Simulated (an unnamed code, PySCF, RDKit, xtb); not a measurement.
# Which structure has the formula InSi2HCl2?, part 2 of 2

Only the formula InSi2HCl2 is given. Aim: find the structure of lowest free energy at 298.15 K, then its properties.

xtb, the unnamed code and PySCF; isolated molecules. The steps go on from the part before.

## Step 11: c759a at CCSD(T)/def2-SVP

input.yaml reads:

```yaml
crystal:
  periodic: [false, false, false]
  atoms:
    - symbol: Cl
      position_ang: [-2.197458, -0.960405, -0.060936]
    - symbol: Cl
      position_ang: [0.288416, 1.713788, -3.809193]
    - symbol: In
      position_ang: [1.354097, 1.978539, -1.170010]
    - symbol: Si
      position_ang: [-1.118574, -0.170450, -1.648038]
    - symbol: Si
      position_ang: [-1.424433, 1.934979, -2.321155]
    - symbol: H
      position_ang: [-0.246776, -1.267842, -2.179372]
basis:
  gaussian: {orbitals: def2-SVP}
correlation: {method: ccsd_t, frozen_orbitals: {Si: 5, Cl: 5, H: 0, In: 4}}
```

Run with:

```sh
$ dft run input.yaml --threads 1 --pin off --max-ram 2610MiB --events-out events.jsonl --progress --plain --runs-dir runs
```

Output, cut to the lines that bear on the results:

```text
Warning: RAYON_NUM_THREADS=1 ignored (pool sized by the plan → 1); use --threads N
Functional definition: HF
  name "HF"
[...]
1040 factors; integrals over basis functions are off by at most 8.0e-4 eV
[...]
mean field -45884.87450242 eV, -1686.2380360788 hartree, gradient 7.1e-6 eV, S^2 0.000000; 1 other end points of the search recorded, 0 dependent functions left out; unrestricted orbitals would lower it
24 core orbitals not correlated: weight in the atoms' cores, before any rotation towards them, 1.000 or more for the frozen orbitals, at most 0.000 for the correlated occupied ones
reference -45884.87450242 eV, -1686.2380360788 hartree; 18, 18 occupied and 61, 61 virtual orbitals, 1040 factors
second order -13.92591947 eV of doubles, -0.00000000 eV of singles
cycle   1  -14.88338283 eV  change   -9.6e-1 eV  update   1.1e-1
[...]
cycle  11  -15.43429217 eV  change   -5.0e-6 eV  update   2.2e-5
perturbative correction -0.58425780 eV, -0.0214710782 hartree
Total energy: -45900.89305239 eV, -1686.8267069325 hartree
```

Wall time 35 s (1 thread of AMD EPYC (Zen 3), shared host); peak memory 0.37 GiB.

For c325a, c759a, c012a the log finds that unrestricted Hartree-Fock orbitals lie lower, a sign to watch the closed-shell reference there.

## Step 12: Putting it together

Energies in kcal/mol from c325a; G adds the thermal terms to the CCSD(T)/def2-SVP + MP2/def2-TZVPP - MP2/def2-SVP energy.

```
label                     SMILES     spin  PBE0-D3(BJ)/def2-SVP  HF/def2-SVP  MP2/def2-SVP  CCSD(T)/def2-SVP + MP2/def2-TZVPP - MP2/def2-SVP    G  share at equilibrium     T1
c325a  [Cl][SiH]1[Si][Cl][In]1 ‡  singlet                   0.0          0.0           0.0                                               0.0  0.0                98.8 %  0.014
c759a  [Cl][SiH][Si]1[Cl][In]1 ‡  singlet                   4.1          0.9           4.2                                               4.0  2.7                 1.1 %  0.013
c012a     Cl/[SiH]=[Si](/Cl)[In]  singlet                   4.4          2.3           4.3                                               4.8  4.1                 0.1 %  0.013
c767b  [Cl][Si]1[Cl][SiH]1[In] ‡  singlet                   5.4         -0.3           9.1                                               8.5  8.0               < 0.1 %  0.014
```

‡ marks the bonded skeleton alone, with all bonds drawn single: no Lewis structure was assigned that passes a check against the bond lengths.

Lowest found: c325a, `[Cl][SiH]1[Si][Cl][In]1` ‡, a singlet of point group C1. Angles: In3–Cl2–Si5 76.7°, Cl1–Si4–Si5 124.6°, Cl2–Si5–Si4 94.4°, Cl1–Si4–H6 106.2°, Si5–Si4–H6 127.6°.

```xyz
6

Cl   -0.2955    1.0180    0.1345
Cl    1.1593    1.6151   -3.1666
In   -1.4420    2.4535   -2.3507
Si   -0.7761   -0.3692   -1.4007
Si   -0.1025   -0.1956   -3.5311
H    -1.8701   -1.2305   -0.8571
```

‡ marks the bonded skeleton alone, with all bonds drawn single: no Lewis structure was assigned that passes a check against the bond lengths.

## Step 13: Density, orbitals and dipole (PBE0/def2-TZVPD)

input.yaml reads:

```yaml
crystal:
  periodic: [false, false, false]
  atoms:
    - {symbol: Cl, position_ang: [-0.295464, 1.017980, 0.134529]}
    - {symbol: Cl, position_ang: [1.159339, 1.615127, -3.166643]}
    - {symbol: In, position_ang: [-1.442001, 2.453470, -2.350670]}
    - {symbol: Si, position_ang: [-0.776068, -0.369247, -1.400715]}
    - {symbol: Si, position_ang: [-0.102547, -0.195596, -3.531101]}
    - {symbol: H, position_ang: [-1.870070, -1.230506, -0.857150]}
basis:
  gaussian:
    orbitals: def2-TZVPD
output: {forces: true, orbitals: {seedname: orbitals}}
hamiltonian:
  xc: pbe0
```

Run with:

```sh
$ dft run input.yaml --threads 1 --pin off --max-ram 2610MiB --events-out events.jsonl --progress --plain --runs-dir runs
```

Output, cut to the lines that bear on the results:

```text
Warning: RAYON_NUM_THREADS=1 ignored (pool sized by the plan → 1); use --threads N
Functional definition: PBE0
  name "PBE0"
[...]
1772 factors; their error is unknown
[...]
mean field -45979.38553748 eV, -1689.7112525556 hartree, gradient 4.8e-5 eV, S^2 0.000000; 0 other end points of the search recorded, 0 dependent functions left out
[...]
reference -45979.38558565 eV, -1689.7112543257 hartree; 42, 42 occupied and 201, 201 virtual orbitals, 1772 factors
[...]
Atom 1 at     1.159339     1.615127    -3.166643 Å, force    -0.156792    -0.200566    -0.056019 eV/Å
Atom 2 at    -1.442001     2.453470    -2.350670 Å, force     0.061808    -0.144572    -0.019247 eV/Å
Atom 3 at    -0.776068    -0.369247    -1.400715 Å, force     0.022707     0.257300     0.138157 eV/Å
Atom 4 at    -0.102547    -0.195596    -3.531101 Å, force     0.083364     0.249109     0.139011 eV/Å
Atom 5 at    -1.870070    -1.230506    -0.857150 Å, force     0.081328     0.075449    -0.026617 eV/Å
Dipole moment:    -0.456806     0.233336     0.035222 e Å
```

Run time: 63 s. Hardware: 1 thread of AMD EPYC (Zen 3), shared host; peak memory 0.83 GiB.

## Step 14: Frequencies after a tight-binding relaxation (GFN2-xTB)

start.xyz reads:

```xyz
6
c325a
Cl    -0.295464     1.017980     0.134529
Cl     1.159339     1.615127    -3.166643
In    -1.442001     2.453470    -2.350670
Si    -0.776068    -0.369247    -1.400715
Si    -0.102547    -0.195596    -3.531101
H     -1.870070    -1.230506    -0.857150
```

Run with:

```sh
$ xtb start.xyz --gfn 2 --ohess tight
```

Output, cut to the lines that bear on the results:

```text
[...]
         ::                     SUMMARY                     ::
         :::::::::::::::::::::::::::::::::::::::::::::::::::::
         :: total energy             -14.394174213395 Eh    ::
         :: gradient norm              0.000333396248 Eh/a0 ::
         :: HOMO-LUMO gap              1.324378351334 eV    ::
         ::.................................................::
         :: SCC energy               -14.417367953666 Eh    ::
         :: -> isotropic ES            0.036531107792 Eh    ::
         :: -> anisotropic ES         -0.028757112162 Eh    ::
         :: -> anisotropic XC         -0.035899528360 Eh    ::
         :: -> dispersion             -0.008583606527 Eh    ::
         :: repulsion energy           0.023193740270 Eh    ::
         :: add. restraining           0.000000000000 Eh    ::
         :: total charge               0.000000000000 e     ::
         :::::::::::::::::::::::::::::::::::::::::::::::::::::
[...]
          | TOTAL ENERGY              -14.394174213398 Eh   |
          | TOTAL ENTHALPY            -14.373107460910 Eh   |
          | TOTAL FREE ENERGY         -14.419516810222 Eh   |
          | GRADIENT NORM               0.000333315617 Eh/α |
[...]
```

## Step 15: Electronic excitations (TD-CAM-B3LYP/def2-SVPD)

An in-house driver calls PySCF's response routines at TD-CAM-B3LYP/def2-SVPD; it has no typed input.

Output:

```text
coarse grid: 36016 points
cycle   1  E = -1686.9498174729  dE = -1.823e+01  |g| = 2.458e+00  |ddm| = 1.399e+01
cycle   2  E = -1632.1586360051  dE =  5.479e+01  |g| = 7.397e+00  |ddm| = 3.328e+01
cycle   3  E = -1689.5091582645  dE = -5.735e+01  |g| = 8.926e-01  |ddm| = 3.265e+01
cycle   4  E = -1689.5474843620  dE = -3.833e-02  |g| = 6.280e-01  |ddm| = 2.411e+00
cycle   5  E = -1689.7181637238  dE = -1.707e-01  |g| = 2.252e-01  |ddm| = 9.511e-01
cycle   6  E = -1689.7427497293  dE = -2.459e-02  |g| = 7.500e-02  |ddm| = 6.338e-01
cycle   7  E = -1689.7446772193  dE = -1.927e-03  |g| = 2.212e-02  |ddm| = 1.609e-01
cycle   8  E = -1689.7448983593  dE = -2.211e-04  |g| = 9.207e-03  |ddm| = 6.192e-02
cycle   9  E = -1689.7449477280  dE = -4.937e-05  |g| = 3.734e-03  |ddm| = 2.634e-02
cycle  10  E = -1689.7449608853  dE = -1.316e-05  |g| = 1.255e-03  |ddm| = 1.442e-02
cycle  11  E = -1689.7449621962  dE = -1.311e-06  |g| = 4.117e-04  |ddm| = 5.100e-03
final grid: 66760 points
cycle  12  E = -1689.7448639171  dE = -1.016e-07  |g| = 3.837e-04  |ddm| = 1.795e-03
cycle  13  E = -1689.7448639323  dE = -1.521e-08  |g| = 3.957e-04  |ddm| = 1.189e-03
cycle  14  E = -1689.7448639850  dE = -5.268e-08  |g| = 3.753e-05  |ddm| = 5.559e-04
cycle  15  E = -1689.7448639877  dE = -2.725e-09  |g| = 2.131e-05  |ddm| = 1.931e-04
cycle  16  E = -1689.7448639883  dE = -6.435e-10  |g| = 4.955e-06  |ddm| = 1.242e-04
converged SCF energy = -1689.7448639883

Static polarisability (au): isotropic 143.986, principal 113.153 150.886 167.920

Singlet excitations
state   eV       nm        f      main configurations
  1   2.9114    425.9   0.01152   H->L 0.60, H->L+1 0.34
  2   3.0528    406.1   0.01467   H->L+1 0.50, H->L 0.34
  3   3.6650    338.3   0.01059   H-1->L 0.55, H->L+2 0.37
  4   3.8380    323.0   0.06454   H->L+2 0.49, H-1->L 0.31
  5   3.9469    314.1   0.02162   H->L+3 0.61, H-1->L+1 0.27
  6   4.2759    290.0   0.06900   H-1->L+1 0.54, H->L+3 0.13
  7   4.4697    277.4   0.27568   H->L+4 0.58, H->L+5 0.10
  8   4.8406    256.1   0.01433   H-1->L+2 0.55, H->L+5 0.26

Triplet excitations (Tamm-Dancoff, eV): 1.8684 2.4614 2.9396
```

The roots found:

```
excited state  energy (eV)  strength
            1        2.911    0.0115
            2        3.053    0.0147
            3        3.665    0.0106
            4        3.838    0.0645
            5        3.947    0.0216
            6        4.276    0.0690
            7        4.470    0.2757
            8        4.841    0.0143
```

## Step 16: The cation at the same geometry (PBE0/def2-TZVPD)

input.yaml reads:

```yaml
crystal:
  periodic: [false, false, false]
  atoms:
    - symbol: Cl
      position_ang: [-0.295464, 1.017980, 0.134529]
    - symbol: Cl
      position_ang: [1.159339, 1.615127, -3.166643]
    - symbol: In
      position_ang: [-1.442001, 2.453470, -2.350670]
    - symbol: Si
      position_ang: [-0.776068, -0.369247, -1.400715]
    - symbol: Si
      position_ang: [-0.102547, -0.195596, -3.531101]
    - symbol: H
      position_ang: [-1.870070, -1.230506, -0.857150]
basis:
  gaussian:
    orbitals: def2-TZVPD
magnetization:
  spin_polarized: true
  initial_magnetization: 1
total_charge: 1
hamiltonian:
  xc: pbe0
```

Run with:

```sh
$ dft run input.yaml --threads 1 --pin off --max-ram 2610MiB --events-out events.jsonl --progress --plain --runs-dir runs
```

Output, cut to the lines that bear on the results:

```text
Warning: RAYON_NUM_THREADS=1 ignored (pool sized by the plan → 1); use --threads N
Functional definition: PBE0
  name "PBE0"
[...]
1772 factors; their error is unknown
[...]
mean field -45971.91108831 eV, -1689.4365716149 hartree, gradient 1.0e-5 eV, S^2 0.760365; 2 other end points of the search recorded, 0 dependent functions left out
reference -45971.91113961 eV, -1689.4365735001 hartree; 42, 41 occupied and 201, 202 virtual orbitals, 1772 factors
Total energy: -45971.91113961 eV, -1689.4365735001 hartree
```

It took 2.4 min on 1 thread of AMD EPYC (Zen 3), shared host; peak memory 0.83 GiB.

Difference from the parent: 7.47 eV.

## Step 17: The anion at the same geometry (PBE0/def2-TZVPD)

input.yaml reads:

```yaml
crystal:
  periodic: [false, false, false]
  atoms:
    - {symbol: Cl, position_ang: [-0.295464, 1.017980, 0.134529]}
    - {symbol: Cl, position_ang: [1.159339, 1.615127, -3.166643]}
    - {symbol: In, position_ang: [-1.442001, 2.453470, -2.350670]}
    - {symbol: Si, position_ang: [-0.776068, -0.369247, -1.400715]}
    - {symbol: Si, position_ang: [-0.102547, -0.195596, -3.531101]}
    - {symbol: H, position_ang: [-1.870070, -1.230506, -0.857150]}
basis:
  gaussian: {orbitals: def2-TZVPD}
total_charge: -1
magnetization: {spin_polarized: true, initial_magnetization: 1}
hamiltonian: {xc: pbe0}
scf: {lower_state_search: off}
```

Run with:

```sh
$ dft run input.yaml --threads 1 --pin off --max-ram 2610MiB --events-out events.jsonl --progress --plain --runs-dir runs
```

Output, cut to the lines that bear on the results:

```text
Warning: RAYON_NUM_THREADS=1 ignored (pool sized by the plan → 1); use --threads N
Functional definition: PBE0
  name "PBE0"
[...]
1772 factors; their error is unknown
[...]
mean field -45980.13970637 eV, -1689.7389677509 hartree, gradient 6.8e-6 eV, S^2 0.758100; 0 other end points of the search recorded, 0 dependent functions left out
reference -45980.13974756 eV, -1689.7389692647 hartree; 43, 42 occupied and 200, 201 virtual orbitals, 1772 factors
Total energy: -45980.13974756 eV, -1689.7389692647 hartree
Checks for a lower state left out: stability, starts, cluster_reference, orbital_swaps, neighbouring_geometries, increment
```

Run time: 80 s. Hardware: 1 thread of AMD EPYC (Zen 3), shared host; peak memory 0.77 GiB.

Parent less the species with the added electron: 0.75 eV.

## Step 18: The triplet at the same geometry (PBE0/def2-TZVPD)

input.yaml: that of step 17 with these lines changed.

```diff
@@ -10,6 +10,8 @@
 basis:
-  gaussian: {orbitals: def2-TZVPD}
-total_charge: -1
-magnetization: {spin_polarized: true, initial_magnetization: 1}
-hamiltonian: {xc: pbe0}
-scf: {lower_state_search: off}
+  gaussian:
+    orbitals: def2-TZVPD
+magnetization:
+  spin_polarized: true
+  initial_magnetization: 2
+hamiltonian:
+  xc: pbe0
```

Run with:

```sh
$ dft run input.yaml --threads 1 --pin off --max-ram 2610MiB --events-out events.jsonl --progress --plain --runs-dir runs
```

Output, cut to the lines that bear on the results:

```text
Warning: RAYON_NUM_THREADS=1 ignored (pool sized by the plan → 1); use --threads N
Functional definition: PBE0
  name "PBE0"
[...]
1772 factors; their error is unknown
[...]
mean field -45977.60633269 eV, -1689.6458679856 hartree, gradient 3.0e-5 eV, S^2 2.018819; 4 other end points of the search recorded, 0 dependent functions left out
reference -45977.60638302 eV, -1689.6458698350 hartree; 43, 41 occupied and 200, 202 virtual orbitals, 1772 factors
Total energy: -45977.60638302 eV, -1689.6458698350 hartree
```

Run time: 2.9 min. Hardware: 1 thread of AMD EPYC (Zen 3), shared host; peak memory 0.84 GiB.

It lies 1.78 eV above the singlet.

## Step 19: Results

What follows sums up all 2 parts.

| quantity | value |
| --- | --- |
| lowest structure found | [Cl][SiH]1[Si][Cl][In]1 ‡, singlet, C1 |
| next finalist | [Cl][SiH][Si]1[Cl][In]1 ‡, singlet, 2.7 kcal/mol higher in G |
| share at equilibrium, among the finalists | 98.8 % |
| funnel | 64 starts, 48 minima at GFN2-xTB, 19 screening runs, 6 relaxed, 4 ranked |
| harmonic wavenumbers, lowest and highest (PBE0-D3(BJ)/def2-SVP) | 72 and 2221 cm⁻¹ |
| rotational constants, same geometry | 0.03893, 0.03475, 0.02477 cm⁻¹ |
| dipole moment (PBE0/def2-TZVPD) | 2.47 D |
| HOMO energy (PBE0/def2-TZVPD) | -5.89 eV |
| LUMO energy (PBE0/def2-TZVPD) | -2.18 eV |
| HOMO–LUMO gap (PBE0/def2-TZVPD) | 3.71 eV |
| lowest excitation (TD-CAM-B3LYP/def2-SVPD) | 2.91 eV (f = 0.012) |
| strongest of the states computed, same level | 4.47 eV (f = 0.276) |
| lowest triplet excitation, same level, Tamm-Dancoff | 1.87 eV |
| vertical ionisation energy | 7.47 eV |
| vertical electron affinity | 0.75 eV |
| vertical triplet less singlet | +1.78 eV |

The search ends on `[Cl][SiH]1[Si][Cl][In]1` ‡. The margin, 2.7 kcal/mol, is modest. PBE0-D3(BJ)/def2-SVP and MP2/def2-SVP already put its bonding pattern lowest among the structures in one piece; HF/def2-SVP favours the singlet [Cl][Si]1[Cl][SiH]1[In] ‡. Spin-orbit coupling, which matters for elements this heavy, is left out. 23 minima inside the window were never screened. Lowest found is not proven lowest: the search is finite, and each finalist counts with one conformer. Patterns outside the rules of the enumeration were met only by chance. The lowest isomer need not be the one that is made and kept in a bottle, which depends on barriers.

‡ marks the bonded skeleton alone, with all bonds drawn single: no Lewis structure was assigned that passes a check against the bond lengths.
